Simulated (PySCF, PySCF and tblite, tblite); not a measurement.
# C₁₂H₁₉N: conformers and averaged spectra, part 2 of 2

PySCF and tblite. Atoms count from 0. The steps go on from the part before.

### Step 5. Shieldings, conformer 1: KT3/6-31G*

The job: settings as JSON, then the geometry in Å.

```
{"job": {"xc": "KT3", "basis": "6-31G*", "kind": "nmr", "pop": false}, "charge": 0, "multiplicity": 1}
C     -1.304421     1.310152     1.979048
C     -1.044128     1.363754     0.467062
C     -2.340760     1.664614    -0.291932
N     -0.394383     0.172721    -0.052853
C      0.978288     0.183971    -0.251578
C      1.574174    -0.659278    -1.197317
C      2.936516    -0.644972    -1.416643
C      3.758036     0.220087    -0.714500
C      3.186337     1.070604     0.214496
C      1.825215     1.051450     0.449843
C     -1.146046    -1.074130     0.009504
C     -0.393105    -2.170399     0.767135
C     -1.629183    -1.578938    -1.359633
H     -2.071864     0.578912     2.221631
H     -1.639922     2.282519     2.331145
H     -0.396359     1.041117     2.513293
H     -0.363691     2.195924     0.261987
H     -2.730779     2.628400     0.026198
H     -2.145178     1.708559    -1.360348
H     -3.103227     0.912757    -0.107001
H      0.962633    -1.319795    -1.787402
H      3.359654    -1.310203    -2.156497
H      4.822984     0.231967    -0.890432
H      3.808474     1.752474     0.777228
H      1.429471     1.713932     1.203810
H     -2.043427    -0.846471     0.592372
H      0.502149    -2.477676     0.234455
H     -0.098154    -1.811672     1.750887
H     -1.038528    -3.036955     0.890723
H     -1.907258    -0.742318    -1.994142
H     -2.500490    -2.216889    -1.226344
H     -0.868247    -2.162615    -1.869181
```

Output:

```text
coarse grid: 25880 points
cycle   1  E = -532.0384591825  dE =  1.411e+00  |g| = 7.784e-01  |ddm| = 5.249e+00
cycle   2  E = -531.9166872159  dE =  1.218e-01  |g| = 1.025e+00  |ddm| = 2.222e+00
cycle   3  E = -532.2110480397  dE = -2.944e-01  |g| = 1.121e-01  |ddm| = 1.324e+00
cycle   4  E = -532.2126246247  dE = -1.577e-03  |g| = 7.913e-02  |ddm| = 2.179e-01
cycle   5  E = -532.2144259683  dE = -1.801e-03  |g| = 1.287e-02  |ddm| = 1.146e-01
cycle   6  E = -532.2144640270  dE = -3.806e-05  |g| = 6.074e-03  |ddm| = 2.257e-02
cycle   7  E = -532.2144728554  dE = -8.828e-06  |g| = 1.767e-03  |ddm| = 7.983e-03
final grid: 247560 points
cycle   8  E = -531.9831636151  dE = -2.714e-04  |g| = 5.844e-03  |ddm| = 9.172e-02
cycle   9  E = -531.9831171651  dE =  4.645e-05  |g| = 1.354e-02  |ddm| = 2.529e-02
cycle  10  E = -531.9831738135  dE = -5.665e-05  |g| = 1.370e-03  |ddm| = 1.759e-02
cycle  11  E = -531.9831742552  dE = -4.418e-07  |g| = 5.381e-04  |ddm| = 2.204e-03
cycle  12  E = -531.9831743191  dE = -6.382e-08  |g| = 2.490e-04  |ddm| = 9.293e-04
cycle  13  E = -531.9831743362  dE = -1.710e-08  |g| = 6.650e-05  |ddm| = 3.568e-04
cycle  14  E = -531.9831743373  dE = -1.113e-09  |g| = 2.219e-05  |ddm| = 9.021e-05
cycle  15  E = -531.9831743374  dE = -1.289e-10  |g| = 4.016e-06  |ddm| = 2.773e-05
converged SCF energy = -531.9831743374

GIAO shielding tensors (ppm)
atom      isotropic    diamagn.    paramagn.     s11        s22        s33       span
  0 C      174.198     252.685     -78.486    158.303    171.796    192.497     34.194
  1 C      140.382     242.141    -101.758    119.606    133.253    168.288     48.681
  2 C      169.545     251.441     -81.897    152.881    165.696    190.057     37.176
  3 N      177.889     328.358    -150.469    151.285    187.735    194.646     43.361
  4 C       64.100     251.012    -186.911      1.669     43.683    146.950    145.281
  5 C       88.511     263.536    -175.025     15.009     78.130    172.395    157.386
  6 C       81.878     255.917    -174.039     -5.108     73.367    177.375    182.484
  7 C       90.612     254.623    -164.010      9.732     80.777    181.328    171.596
  8 C       80.416     255.775    -175.359     -7.890     71.761    177.377    185.267
  9 C       91.955     263.572    -171.618     17.709     81.249    176.906    159.196
 10 C      146.785     241.982     -95.198    124.073    148.666    167.615     43.541
 11 C      172.918     252.156     -79.237    154.963    170.565    193.228     38.265
 12 C      164.391     252.387     -87.996    146.784    156.828    189.561     42.777
 13 H       31.228      33.466      -2.238     27.633     31.259     34.792      7.159
 14 H       31.581      32.082      -0.502     27.546     28.937     38.259     10.712
 15 H       31.118      33.475      -2.357     26.715     30.534     36.106      9.391
 16 H       28.457      34.419      -5.962     24.400     29.763     31.208      6.809
 17 H       31.422      31.464      -0.043     26.968     29.336     37.961     10.993
 18 H       31.070      32.242      -1.171     27.339     29.616     36.257      8.918
 19 H       31.216      33.045      -1.828     28.097     31.092     34.461      6.364
 20 H       25.946      36.968     -11.022     20.300     25.195     32.343     12.043
 21 H       25.703      28.865      -3.161     21.973     26.415     28.721      6.748
 22 H       26.154      26.246      -0.092     22.757     27.812     27.893      5.136
 23 H       25.643      28.628      -2.985     21.876     26.423     28.631      6.754
 24 H       26.107      36.199     -10.092     20.905     25.121     32.295     11.391
 25 H       28.704      35.512      -6.808     24.602     30.180     31.329      6.727
 26 H       30.676      33.644      -2.968     25.164     32.822     34.041      8.876
 27 H       31.787      33.278      -1.491     27.637     30.619     37.105      9.468
 28 H       31.553      32.130      -0.577     27.743     29.185     37.730      9.987
 29 H       30.916      33.163      -2.246     26.917     30.912     34.921      8.004
 30 H       31.148      32.059      -0.911     27.365     28.381     37.698     10.332
 31 H       30.995      33.437      -2.441     26.991     30.480     35.515      8.525
```

It took 96 s on 1 thread of Arm Neoverse V2, shared host; peak memory 0.87 GiB.

Key values: HOMO -4.17 eV, LUMO -0.32 eV; dipole 1.63 D.

### Step 6. Single-point energy, conformer 1: OLYP/6-31G*

The job, as its differences from that of step 5:

```diff
@@ -1,2 +1,2 @@
-{"job": {"xc": "KT3", "basis": "6-31G*", "kind": "nmr", "pop": false}, "charge": 0, "multiplicity": 1}
+{"job": {"xc": "OLYP", "basis": "6-31G*", "kind": "sp"}, "charge": 0, "multiplicity": 1}
 C     -1.304421     1.310152     1.979048
```

Output:

```text
coarse grid: 25880 points
cycle   1  E = -523.1844950745  dE =  1.356e+00  |g| = 8.206e-01  |ddm| = 5.297e+00
cycle   2  E = -523.0188294126  dE =  1.657e-01  |g| = 1.130e+00  |ddm| = 2.414e+00
cycle   3  E = -523.3730204870  dE = -3.542e-01  |g| = 1.329e-01  |ddm| = 1.459e+00
cycle   4  E = -523.3756246605  dE = -2.604e-03  |g| = 8.555e-02  |ddm| = 2.470e-01
cycle   5  E = -523.3776825866  dE = -2.058e-03  |g| = 1.459e-02  |ddm| = 1.218e-01
cycle   6  E = -523.3777296065  dE = -4.702e-05  |g| = 7.559e-03  |ddm| = 2.519e-02
cycle   7  E = -523.3777432903  dE = -1.368e-05  |g| = 2.050e-03  |ddm| = 8.906e-03
cycle   8  E = -523.3777443160  dE = -1.026e-06  |g| = 8.118e-04  |ddm| = 3.165e-03
final grid: 247560 points
cycle   9  E = -523.2077209481  dE = -1.841e-04  |g| = 1.683e-02  |ddm| = 8.327e-02
cycle  10  E = -523.2076578585  dE =  6.309e-05  |g| = 2.258e-02  |ddm| = 4.702e-02
cycle  11  E = -523.2077984816  dE = -1.406e-04  |g| = 2.129e-03  |ddm| = 2.818e-02
cycle  12  E = -523.2077993323  dE = -8.507e-07  |g| = 1.253e-03  |ddm| = 3.927e-03
cycle  13  E = -523.2077998040  dE = -4.717e-07  |g| = 2.123e-04  |ddm| = 1.623e-03
cycle  14  E = -523.2077998148  dE = -1.081e-08  |g| = 6.982e-05  |ddm| = 3.004e-04
cycle  15  E = -523.2077998159  dE = -1.046e-09  |g| = 2.378e-05  |ddm| = 9.220e-05
cycle  16  E = -523.2077998160  dE = -1.210e-10  |g| = 1.218e-05  |ddm| = 4.142e-05
converged SCF energy = -523.2077998160
```

It took 71 s on 1 thread of Arm Neoverse V2, shared host; peak memory 0.62 GiB.

In short: HOMO -3.90 eV, LUMO -0.12 eV; dipole 1.72 D.

### Step 7. Boltzmann average: properties at KT3/6-31G*

The job: settings as JSON, then the geometry in Å.

```
{"job": {"study": "conf", "smiles": "CC(C)N(c1ccccc1)C(C)C", "search": {"seed": 2768, "n_embed": 150, "ff_keep": 22, "window": 1.5, "nmax": 9, "temps": [100, 150, 298.15, 500, 800], "t_ref": 298.15, "order": 0.002, "w0": 100.0}, "level": {"nmr": {"xc": "KT3", "basis": "6-31G*"}, "sp": {"xc": "OLYP", "basis": "6-31G*"}, "change": "KT3/6-31G*; energies OLYP/6-31G*", "top": 4}, "kind": "conf"}, "charge": 0, "multiplicity": 1}
C     -1.304421     1.310152     1.979048
C     -1.044128     1.363754     0.467062
C     -2.340760     1.664614    -0.291932
N     -0.394383     0.172721    -0.052853
C      0.978288     0.183971    -0.251578
C      1.574174    -0.659278    -1.197317
C      2.936516    -0.644972    -1.416643
C      3.758036     0.220087    -0.714500
C      3.186337     1.070604     0.214496
C      1.825215     1.051450     0.449843
C     -1.146046    -1.074130     0.009504
C     -0.393105    -2.170399     0.767135
C     -1.629183    -1.578938    -1.359633
H     -2.071864     0.578912     2.221631
H     -1.639922     2.282519     2.331145
H     -0.396359     1.041117     2.513293
H     -0.363691     2.195924     0.261987
H     -2.730779     2.628400     0.026198
H     -2.145178     1.708559    -1.360348
H     -3.103227     0.912757    -0.107001
H      0.962633    -1.319795    -1.787402
H      3.359654    -1.310203    -2.156497
H      4.822984     0.231967    -0.890432
H      3.808474     1.752474     0.777228
H      1.429471     1.713932     1.203810
H     -2.043427    -0.846471     0.592372
H      0.502149    -2.477676     0.234455
H     -0.098154    -1.811672     1.750887
H     -1.038528    -3.036955     0.890723
H     -1.907258    -0.742318    -1.994142
H     -2.500490    -2.216889    -1.226344
H     -0.868247    -2.162615    -1.869181
```

Output:

```text
conformer  sym    E(xTB)   E(DFT)   G(298.15 K)  weight  dipole/D
    1     C1      0.000    0.000    0.000   1.0000    1.723

mean shielding (ppm) by class
class atoms           100 K      150 K   298.15 K      500 K      800 K
  0 C  0,2,11       170.263    170.263    170.263    170.263    170.263
  1 C  1,10         143.583    143.583    143.583    143.583    143.583
  2 N  3            177.889    177.889    177.889    177.889    177.889
  3 C  4               64.1       64.1       64.1       64.1       64.1
  4 C  5,9           90.233     90.233     90.233     90.233     90.233
  5 C  6,8           81.147     81.147     81.147     81.147     81.147
  6 C  7             90.612     90.612     90.612     90.612     90.612
  7 H  13,14,15      31.226     31.226     31.226     31.226     31.226
  8 H  16,25         28.581     28.581     28.581     28.581     28.581
  9 H  20,24         26.027     26.027     26.027     26.027     26.027
 10 H  21,23         25.673     25.673     25.673     25.673     25.673
 11 H  22            26.154     26.154     26.154     26.154     26.154
```

Wall time 2.8 min (1 thread of Arm Neoverse V2, shared host). This counts the runs that the step sums up.

Against the first level, at 298 K (shifts, ppm; largest changes first):

| atoms | PBE0/6-31G* | KT3/6-31G* | change |
| --- | --- | --- | --- |
| C4 | 140.4 | 128.9 | -11.5 |
| C6, C8 | 122.8 | 111.9 | -10.9 |
| C7 | 112.1 | 102.4 | -9.7 |
| C5, C9 | 112.3 | 102.8 | -9.5 |
| N3 | 75.3 | 77.3 | +2.0 |
| C1, C10 | 48.1 | 49.4 | +1.4 |
| H21, H23 | 7.27 | 6.89 | -0.38 |
| H22 | 6.76 | 6.41 | -0.35 |
| H20, H24 | 6.86 | 6.53 | -0.32 |
| C0, C2, C11, C12 | 23.1 | 22.8 | -0.3 |

Weights: from PBE0/6-31G* energies 1: 100 %; from OLYP/6-31G* energies 1: 100 % (with a dispersion term where the level has one and the same thermal terms, so they don't follow from the SCF energies alone). Times: 1.7 min and 2.8 min.

### Step 8. Results

The summary covers parts 1 to 2.

| quantity | value |
| --- | --- |
| conformers | 1; the first in weight is no. 1 (C1), 100 % at 298 K |
| root-mean-square dipole | 1.55 D |
| averaged $^{13}$C shifts (PBE0/6-31G*) | 140.4, 122.8, 112.3, 112.1, 48.1, 23.1 ppm |
| averaged $^{1}$H shifts (PBE0/6-31G*) | 7.27, 6.86, 6.76, 3.91, 1.34 ppm |

In words: The search found one conformer in the window, so the averages are its own values. Going from PBE0/6-31G* to KT3/6-31G* moves C4 most, by 11.5 ppm.
